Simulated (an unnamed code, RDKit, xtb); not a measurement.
# CH4FSiSn: from the formula to a structure, part 2 of 2

Task: start from the formula CH4FSiSn (odd number of electrons), draw up candidate structures, narrow them down in stages, and characterise the one that lies lowest at 298.15 K.

xtb, the unnamed code and PySCF; isolated molecules. Earlier steps stand in the parts before.

## 11. The final energy

Each finalist gets a single point at CCSD(T)/def2-SVP + MP2/def2-TZVPP - MP2/def2-SVP.

c979b, CCSD(T)/def2-SVP:

Input file input.yaml:

```yaml
crystal:
  periodic: [false, false, false]
  atoms:
    - symbol: C
      position_ang: [-1.224839, 2.872355, -1.332518]
    - symbol: F
      position_ang: [-1.191097, 2.426232, 1.443597]
    - symbol: Si
      position_ang: [-2.092010, 2.010437, 0.118351]
    - symbol: Sn
      position_ang: [-4.198003, 0.482392, 0.306892]
    - symbol: H
      position_ang: [-0.173007, 2.524111, -1.412088]
    - symbol: H
      position_ang: [-1.752715, 2.656890, -2.281443]
    - symbol: H
      position_ang: [-1.202507, 3.970715, -1.167959]
    - symbol: H
      position_ang: [-4.178138, 0.799672, -1.486183]
basis:
  gaussian:
    orbitals: def2-SVP
correlation:
  method: ccsd_t
  frozen_orbitals: {Si: 5, Sn: 4, F: 1, H: 0, C: 1}
magnetization:
  spin_polarized: true
  initial_magnetization: 1
scf:
  omitted_lower_state_checks: [cluster_reference]
total_charge: 0
```

On the command line:

```sh
$ dft run input.yaml --threads 2 --pin off --max-ram 4350MiB --events-out events.jsonl --progress --plain --runs-dir runs
```

The log of the run, shortened:

```text
Warning: RAYON_NUM_THREADS=2 ignored (pool sized by the plan → 2); use --threads N
Functional definition: HF
  name "HF"
[...]
992 factors; integrals over basis functions are off by at most 1.1e-3 eV
[...]
mean field -17462.33686944 eV, -641.7290435548 hartree, gradient 2.3e-6 eV, S^2 0.763969; 2 other end points of the search recorded, 0 dependent functions left out
11 core orbitals not correlated: weight in the atoms' cores, before any rotation towards them, 1.000 or more for the frozen orbitals, at most 0.000 for the correlated occupied ones
reference -17462.33686944 eV, -641.7290435548 hartree; 17, 16 occupied and 64, 65 virtual orbitals, 992 factors
second order -13.80497207 eV of doubles, -0.00000000 eV of singles
cycle   1  -14.46857013 eV  change   -6.6e-1 eV  update   1.1e-1
[...]
cycle  11  -15.00297804 eV  change    9.1e-6 eV  update   3.7e-5
perturbative correction -0.42957620 eV, -0.0157866342 hartree
Total energy: -17477.76942368 eV, -642.2961794625 hartree
Checks for a lower state left out: cluster_reference
```

It took 13 s on 2 threads of Intel Xeon 6975P-C (Granite Rapids), shared host; peak memory 0.74 GiB.

## 12. c979b at MP2/def2-TZVPP

Input file input.yaml:

```yaml
basis:
  gaussian:
    orbitals: def2-TZVPP
crystal:
  periodic: [false, false, false]
  atoms:
    - {symbol: C, position_ang: [-1.224839, 2.872355, -1.332518]}
    - {symbol: F, position_ang: [-1.191097, 2.426232, 1.443597]}
    - {symbol: Si, position_ang: [-2.092010, 2.010437, 0.118351]}
    - {symbol: Sn, position_ang: [-4.198003, 0.482392, 0.306892]}
    - {symbol: H, position_ang: [-0.173007, 2.524111, -1.412088]}
    - {symbol: H, position_ang: [-1.752715, 2.656890, -2.281443]}
    - {symbol: H, position_ang: [-1.202507, 3.970715, -1.167959]}
    - {symbol: H, position_ang: [-4.178138, 0.799672, -1.486183]}
magnetization:
  spin_polarized: true
  initial_magnetization: 1
correlation:
  method: mp2
  frozen_orbitals: {Si: 5, Sn: 4, F: 1, H: 0, C: 1}
```

On the command line:

```sh
$ dft run input.yaml --threads 2 --pin off --max-ram 4350MiB --events-out events.jsonl --progress --plain --runs-dir runs
```

The log of the run, shortened:

```text
Warning: RAYON_NUM_THREADS=2 ignored (pool sized by the plan → 2); use --threads N
[... 2 set-up lines as earlier in the session ...]
[...]
1420 factors; integrals over basis functions are off by at most 1.0e-3 eV
[...]
mean field -17470.19192208 eV, -642.0177114152 hartree, gradient 1.9e-6 eV, S^2 0.768573; 4 other end points of the search recorded, 0 dependent functions left out
11 core orbitals not correlated: weight in the atoms' cores, before any rotation towards them, 1.000 or more for the frozen orbitals, at most 0.000 for the correlated occupied ones
reference -17470.19192208 eV, -642.0177114152 hartree; 17, 16 occupied and 182, 183 virtual orbitals, 1420 factors
second order -22.93273441 eV of doubles, -0.00000000 eV of singles
Total energy: -17493.12465649 eV, -642.8604738602 hartree
```

It took 7.5 s on 2 threads of Intel Xeon 6975P-C (Granite Rapids), shared host; peak memory 0.59 GiB.

## 13. c994b at CCSD(T)/def2-SVP

Input file input.yaml:

```yaml
crystal:
  periodic: [false, false, false]
  atoms:
    - {symbol: C, position_ang: [-1.828835, 2.659317, -1.738074]}
    - {symbol: F, position_ang: [-1.844756, -0.179159, -0.030396]}
    - {symbol: Si, position_ang: [-2.567489, 2.919761, -0.006956]}
    - {symbol: Sn, position_ang: [-2.680701, 0.775835, 1.540623]}
    - {symbol: H, position_ang: [-1.552250, 1.589664, -1.815440]}
    - {symbol: H, position_ang: [-0.926646, 3.287355, -1.894580]}
    - {symbol: H, position_ang: [-2.559874, 2.911363, -2.534899]}
    - {symbol: H, position_ang: [-2.980067, 4.362709, 0.197911]}
basis:
  gaussian: {orbitals: def2-SVP}
magnetization: {spin_polarized: true, initial_magnetization: 1}
scf: {omitted_lower_state_checks: [cluster_reference]}
correlation: {method: ccsd_t, frozen_orbitals: {Si: 5, Sn: 4, F: 1, H: 0, C: 1}}
```

On the command line:

```sh
$ dft run input.yaml --threads 2 --pin off --max-ram 4350MiB --events-out events.jsonl --progress --plain --runs-dir runs
```

The log of the run, shortened:

```text
Warning: RAYON_NUM_THREADS=2 ignored (pool sized by the plan → 2); use --threads N
[... 2 set-up lines as earlier in the session ...]
[...]
994 factors; integrals over basis functions are off by at most 1.1e-3 eV
[...]
mean field -17461.95724135 eV, -641.7150924800 hartree, gradient 1.9e-6 eV, S^2 0.770062; 2 other end points of the search recorded, 0 dependent functions left out
11 core orbitals not correlated: weight in the atoms' cores, before any rotation towards them, 1.000 or more for the frozen orbitals, at most 0.000 for the correlated occupied ones
reference -17461.95724135 eV, -641.7150924800 hartree; 17, 16 occupied and 64, 65 virtual orbitals, 994 factors
second order -13.77102294 eV of doubles, -0.00000000 eV of singles
cycle   1  -14.41076554 eV  change   -6.4e-1 eV  update   1.2e-1
[...]
cycle  12  -14.98186616 eV  change   -1.3e-5 eV  update   3.0e-5
perturbative correction -0.42827199 eV, -0.0157387055 hartree
Total energy: -17477.36737951 eV, -642.2814046118 hartree
Checks for a lower state left out: cluster_reference
```

It took 13 s on 2 threads of Intel Xeon 6975P-C (Granite Rapids), shared host; peak memory 0.75 GiB.

## 14. The ranking

Energies in kcal/mol from c979b; G adds the thermal terms to the CCSD(T)/def2-SVP + MP2/def2-TZVPP - MP2/def2-SVP energy. The columns left of the relaxed level are at the tight-binding geometries.

```csv
label,SMILES,spin,GFN2-xTB,HF/STO-3G,r2SCAN-D4/def2-SVP,BLYP-D3(BJ)/def2-SVP,HF/def2-SVP,MP2/def2-SVP,CCSD(T)/def2-SVP + MP2/def2-TZVPP - MP2/def2-SVP,G,share at equilibrium,T1
c979b,[CH3][Si]([F])[SnH] ‡,doublet,0.0,0.0,0.0,0.0,0.0,0.0,0.0,0.0,100.0 %,0.014
c393a,[CH3][Sn][SiH][F] ‡,doublet,8.0,4.0,12.7,8.7,10.0,10.2,9.4,9.4,< 0.1 %,0.018
c994b,[CH3][SiH][Sn][F] ‡,doublet,9.7,9.4,11.5,8.1,8.8,9.5,12.7,13.7,< 0.1 %,0.016
```

‡ marks the bonded skeleton alone, with all bonds drawn single: no Lewis structure was assigned that passes a check against the bond lengths.

Lowest found: c979b, `[CH3][Si]([F])[SnH]` ‡, a doublet of point group Cs. Bond lengths: C1–Si3 1.897 Å, F2–Si3 1.656 Å, Si3–Sn4 2.609 Å, C1–H5 1.111 Å, C1–H6 1.107 Å, C1–H7 1.111 Å, Sn4–H8 1.821 Å. Angles: C1–Si3–F2 104.4°, C1–Si3–Sn4 133.7°, F2–Si3–Sn4 121.9°, Si3–C1–H5 110.2°, Si3–C1–H6 110.4°, Si3–C1–H7 110.2°, Si3–Sn4–H8 79.5°, H5–C1–H6 109.2°, H5–C1–H7 107.6°, H6–C1–H7 109.2°.

```xyz
8

C    -1.2248    2.8724   -1.3325
F    -1.1911    2.4262    1.4436
Si   -2.0920    2.0104    0.1184
Sn   -4.1980    0.4824    0.3069
H    -0.1730    2.5241   -1.4121
H    -1.7527    2.6569   -2.2814
H    -1.2025    3.9707   -1.1680
H    -4.1781    0.7997   -1.4862
```

‡ marks the bonded skeleton alone, with all bonds drawn single: no Lewis structure was assigned that passes a check against the bond lengths.

## 15. Density, orbitals and dipole (PBE0/def2-TZVPD)

Input file input.yaml:

```yaml
crystal:
  periodic: [false, false, false]
  atoms:
    - {symbol: C, position_ang: [-1.224839, 2.872355, -1.332518]}
    - {symbol: F, position_ang: [-1.191097, 2.426232, 1.443597]}
    - {symbol: Si, position_ang: [-2.092010, 2.010437, 0.118351]}
    - {symbol: Sn, position_ang: [-4.198003, 0.482392, 0.306892]}
    - {symbol: H, position_ang: [-0.173007, 2.524111, -1.412088]}
    - {symbol: H, position_ang: [-1.752715, 2.656890, -2.281443]}
    - {symbol: H, position_ang: [-1.202507, 3.970715, -1.167959]}
    - {symbol: H, position_ang: [-4.178138, 0.799672, -1.486183]}
basis:
  gaussian:
    orbitals: def2-TZVPD
magnetization:
  spin_polarized: true
  initial_magnetization: 1
hamiltonian:
  xc: {name: PBE0}
output: {forces: true, orbitals: {seedname: orbitals}}
```

On the command line:

```sh
$ dft run input.yaml --threads 2 --pin off --max-ram 4350MiB --events-out events.jsonl --progress --plain --runs-dir runs
```

The log of the run, shortened:

```text
Warning: RAYON_NUM_THREADS=2 ignored (pool sized by the plan → 2); use --threads N
Functional definition: PBE0
  name "PBE0"
[...]
1359 factors; their error is unknown
[...]
mean field -17523.78356270 eV, -643.9871678823 hartree, gradient 5.0e-5 eV, S^2 0.755699; 0 other end points of the search recorded, 0 dependent functions left out
[...]
reference -17523.78360548 eV, -643.9871694543 hartree; 28, 27 occupied and 184, 185 virtual orbitals, 1359 factors
[...]
Atom 3 at    -4.198003     0.482392     0.306892 Å, force     0.407923     0.354800    -0.384828 eV/Å
Atom 4 at    -0.173007     2.524111    -1.412088 Å, force    -0.512051     0.146520     0.049851 eV/Å
Atom 5 at    -1.752715     2.656890    -2.281443 Å, force     0.235126     0.087292     0.474035 eV/Å
Atom 6 at    -1.202507     3.970715    -1.167959 Å, force    -0.030368    -0.530231    -0.064300 eV/Å
Atom 7 at    -4.178138     0.799672    -1.486183 Å, force     0.013916    -0.052805     0.371028 eV/Å
Dipole moment:     0.053412     0.080003    -0.248025 e Å
```

Run time: 6.6 s. Hardware: 2 threads of Intel Xeon 6975P-C (Granite Rapids), shared host; peak memory 0.73 GiB.

## 16. Frequencies after a tight-binding relaxation (GFN2-xTB)

Input file start.xyz:

```xyz
8
c979b
C     -1.224839     2.872355    -1.332518
F     -1.191097     2.426232     1.443597
Si    -2.092010     2.010437     0.118351
Sn    -4.198003     0.482392     0.306892
H     -0.173007     2.524111    -1.412088
H     -1.752715     2.656890    -2.281443
H     -1.202507     3.970715    -1.167959
H     -4.178138     0.799672    -1.486183
```

On the command line:

```sh
$ xtb start.xyz --gfn 2 --ohess tight --uhf 1
```

The log of the run, shortened:

```text
[...]
         ::                     SUMMARY                     ::
         :::::::::::::::::::::::::::::::::::::::::::::::::::::
         :: total energy             -12.787762218428 Eh    ::
         :: gradient norm              0.000153795608 Eh/a0 ::
         :: HOMO-LUMO gap              1.716292996726 eV    ::
         ::.................................................::
         :: SCC energy               -12.865755877269 Eh    ::
         :: -> isotropic ES            0.024931809494 Eh    ::
         :: -> anisotropic ES          0.003036226270 Eh    ::
         :: -> anisotropic XC          0.001028305206 Eh    ::
         :: -> dispersion             -0.005225947071 Eh    ::
         :: repulsion energy           0.077993658841 Eh    ::
         :: add. restraining           0.000000000000 Eh    ::
         :: total charge               0.000000000000 e     ::
         :::::::::::::::::::::::::::::::::::::::::::::::::::::
[...]
          | TOTAL ENERGY              -12.787762218441 Eh   |
          | TOTAL ENTHALPY            -12.735476086589 Eh   |
          | TOTAL FREE ENERGY         -12.776622608840 Eh   |
          | GRADIENT NORM               0.000153828800 Eh/α |
[...]
```

## 17. The cation at the same geometry (PBE0/def2-TZVPD)

Input file input.yaml:

```yaml
crystal:
  periodic: [false, false, false]
  atoms:
    - symbol: C
      position_ang: [-1.224839, 2.872355, -1.332518]
    - symbol: F
      position_ang: [-1.191097, 2.426232, 1.443597]
    - symbol: Si
      position_ang: [-2.092010, 2.010437, 0.118351]
    - symbol: Sn
      position_ang: [-4.198003, 0.482392, 0.306892]
    - symbol: H
      position_ang: [-0.173007, 2.524111, -1.412088]
    - symbol: H
      position_ang: [-1.752715, 2.656890, -2.281443]
    - symbol: H
      position_ang: [-1.202507, 3.970715, -1.167959]
    - symbol: H
      position_ang: [-4.178138, 0.799672, -1.486183]
basis:
  gaussian: {orbitals: def2-TZVPD}
total_charge: 1
hamiltonian: {xc: {name: PBE0}}
```

On the command line:

```sh
$ dft run input.yaml --threads 2 --pin off --max-ram 4350MiB --events-out events.jsonl --progress --plain --runs-dir runs
```

The log of the run, shortened:

```text
Warning: RAYON_NUM_THREADS=2 ignored (pool sized by the plan → 2); use --threads N
[... 2 set-up lines as earlier in the session ...]
[...]
1359 factors; their error is unknown
[...]
mean field -17516.37294802 eV, -643.7148328156 hartree, gradient 4.5e-5 eV, S^2 0.000000; 0 other end points of the search recorded, 0 dependent functions left out
reference -17516.37298893 eV, -643.7148343191 hartree; 27, 27 occupied and 185, 185 virtual orbitals, 1359 factors
Total energy: -17516.37298893 eV, -643.7148343191 hartree
```

Run time: 2.3 s. Hardware: 2 threads of Intel Xeon 6975P-C (Granite Rapids), shared host.

Difference from the parent: 7.41 eV. Only this spin of the product was run; a higher spin can lie lower.

## 18. The anion at the same geometry (PBE0/def2-TZVPD)

Input file input.yaml:

```yaml
crystal:
  periodic: [false, false, false]
  atoms:
    - {symbol: C, position_ang: [-1.224839, 2.872355, -1.332518]}
    - {symbol: F, position_ang: [-1.191097, 2.426232, 1.443597]}
    - {symbol: Si, position_ang: [-2.092010, 2.010437, 0.118351]}
    - {symbol: Sn, position_ang: [-4.198003, 0.482392, 0.306892]}
    - {symbol: H, position_ang: [-0.173007, 2.524111, -1.412088]}
    - {symbol: H, position_ang: [-1.752715, 2.656890, -2.281443]}
    - {symbol: H, position_ang: [-1.202507, 3.970715, -1.167959]}
    - {symbol: H, position_ang: [-4.178138, 0.799672, -1.486183]}
basis:
  gaussian: {orbitals: def2-TZVPD}
total_charge: -1
magnetization: {spin_polarized: false}
hamiltonian: {xc: pbe0}
scf: {lower_state_search: "off"}
```

On the command line:

```sh
$ dft run input.yaml --threads 2 --pin off --max-ram 4350MiB --events-out events.jsonl --progress --plain --runs-dir runs
```

The log of the run, shortened:

```text
Warning: RAYON_NUM_THREADS=2 ignored (pool sized by the plan → 2); use --threads N
[... 2 set-up lines as earlier in the session ...]
[...]
1359 factors; their error is unknown
[...]
mean field -17525.32237997 eV, -644.0437183737 hartree, gradient 2.0e-6 eV, S^2 0.000000; 0 other end points of the search recorded, 0 dependent functions left out
reference -17525.32241911 eV, -644.0437198121 hartree; 28, 28 occupied and 184, 184 virtual orbitals, 1359 factors
Total energy: -17525.32241911 eV, -644.0437198121 hartree
Checks for a lower state left out: stability, starts, cluster_reference, orbital_swaps, neighbouring_geometries, increment
```

Run time: 1.7 s. Hardware: 2 threads of Intel Xeon 6975P-C (Granite Rapids), shared host.

Parent less the species with the added electron: 1.54 eV.

## 19. The quartet at the same geometry (PBE0/def2-TZVPD)

Input file input.yaml:

```yaml
crystal:
  periodic: [false, false, false]
  atoms:
    - symbol: C
      position_ang: [-1.224839, 2.872355, -1.332518]
    - symbol: F
      position_ang: [-1.191097, 2.426232, 1.443597]
    - symbol: Si
      position_ang: [-2.092010, 2.010437, 0.118351]
    - symbol: Sn
      position_ang: [-4.198003, 0.482392, 0.306892]
    - symbol: H
      position_ang: [-0.173007, 2.524111, -1.412088]
    - symbol: H
      position_ang: [-1.752715, 2.656890, -2.281443]
    - symbol: H
      position_ang: [-1.202507, 3.970715, -1.167959]
    - symbol: H
      position_ang: [-4.178138, 0.799672, -1.486183]
basis:
  gaussian:
    orbitals: def2-TZVPD
magnetization:
  spin_polarized: true
  initial_magnetization: 3
hamiltonian:
  xc: {name: PBE0}
```

On the command line:

```sh
$ dft run input.yaml --threads 2 --pin off --max-ram 4350MiB --events-out events.jsonl --progress --plain --runs-dir runs
```

The log of the run, shortened:

```text
Warning: RAYON_NUM_THREADS=2 ignored (pool sized by the plan → 2); use --threads N
[... 2 set-up lines as earlier in the session ...]
[...]
1359 factors; their error is unknown
[...]
mean field -17520.83095984 eV, -643.8786617285 hartree, gradient 1.4e-5 eV, S^2 3.763481; 4 other end points of the search recorded, 0 dependent functions left out
reference -17520.83100359 eV, -643.8786633360 hartree; 29, 26 occupied and 183, 186 virtual orbitals, 1359 factors
Total energy: -17520.83100359 eV, -643.8786633360 hartree
```

Run time: 7.8 s. Hardware: 2 threads of Intel Xeon 6975P-C (Granite Rapids), shared host; peak memory 0.74 GiB.

It lies 2.95 eV above the doublet.

## 20. Outcome

This closing draws on all 2 parts.

| quantity | value |
| --- | --- |
| lowest structure found | [CH3][Si]([F])[SnH] ‡, doublet, Cs |
| next finalist | [CH3][Sn][SiH][F] ‡, doublet, 9.4 kcal/mol higher in G |
| share at equilibrium, among the finalists | 100.0 % |
| funnel | 184 starts, 99 minima at GFN2-xTB, 17 screening runs, 5 rescued, 6 relaxed, 3 ranked |
| harmonic wavenumbers, lowest and highest (BLYP-D3(BJ)/def2-SVP) | 85 and 3064 cm⁻¹ |
| rotational constants, same geometry | 0.2282, 0.03806, 0.03282 cm⁻¹ |
| dipole moment (PBE0/def2-TZVPD) | 1.28 D |
| HOMO energy (highest over α and β) (PBE0/def2-TZVPD) | -5.61 eV |
| LUMO energy (lowest over α and β) (PBE0/def2-TZVPD) | -3.13 eV |
| vertical ionisation energy (to the singlet cation) | 7.41 eV |
| vertical electron affinity | 1.54 eV |
| vertical quartet less doublet | +2.95 eV |

**Reading.** The lowest structure found is `[CH3][Si]([F])[SnH]` ‡. The margin of 9.4 kcal/mol over the next finalist is beyond the usual error of the last level; it says nothing of structures that weren't ranked. GFN2-xTB, HF/STO-3G, r2SCAN-D4/def2-SVP, BLYP-D3(BJ)/def2-SVP, HF/def2-SVP and MP2/def2-SVP already put its bonding pattern lowest among the structures in one piece. Spin-orbit coupling, which matters for elements this heavy, is left out. 8 minima inside the window were never screened. Lowest found is not proven lowest: the search is finite, and each finalist counts with one conformer. Patterns outside the rules of the enumeration were met only by chance.

‡ marks the bonded skeleton alone, with all bonds drawn single: no Lewis structure was assigned that passes a check against the bond lengths.
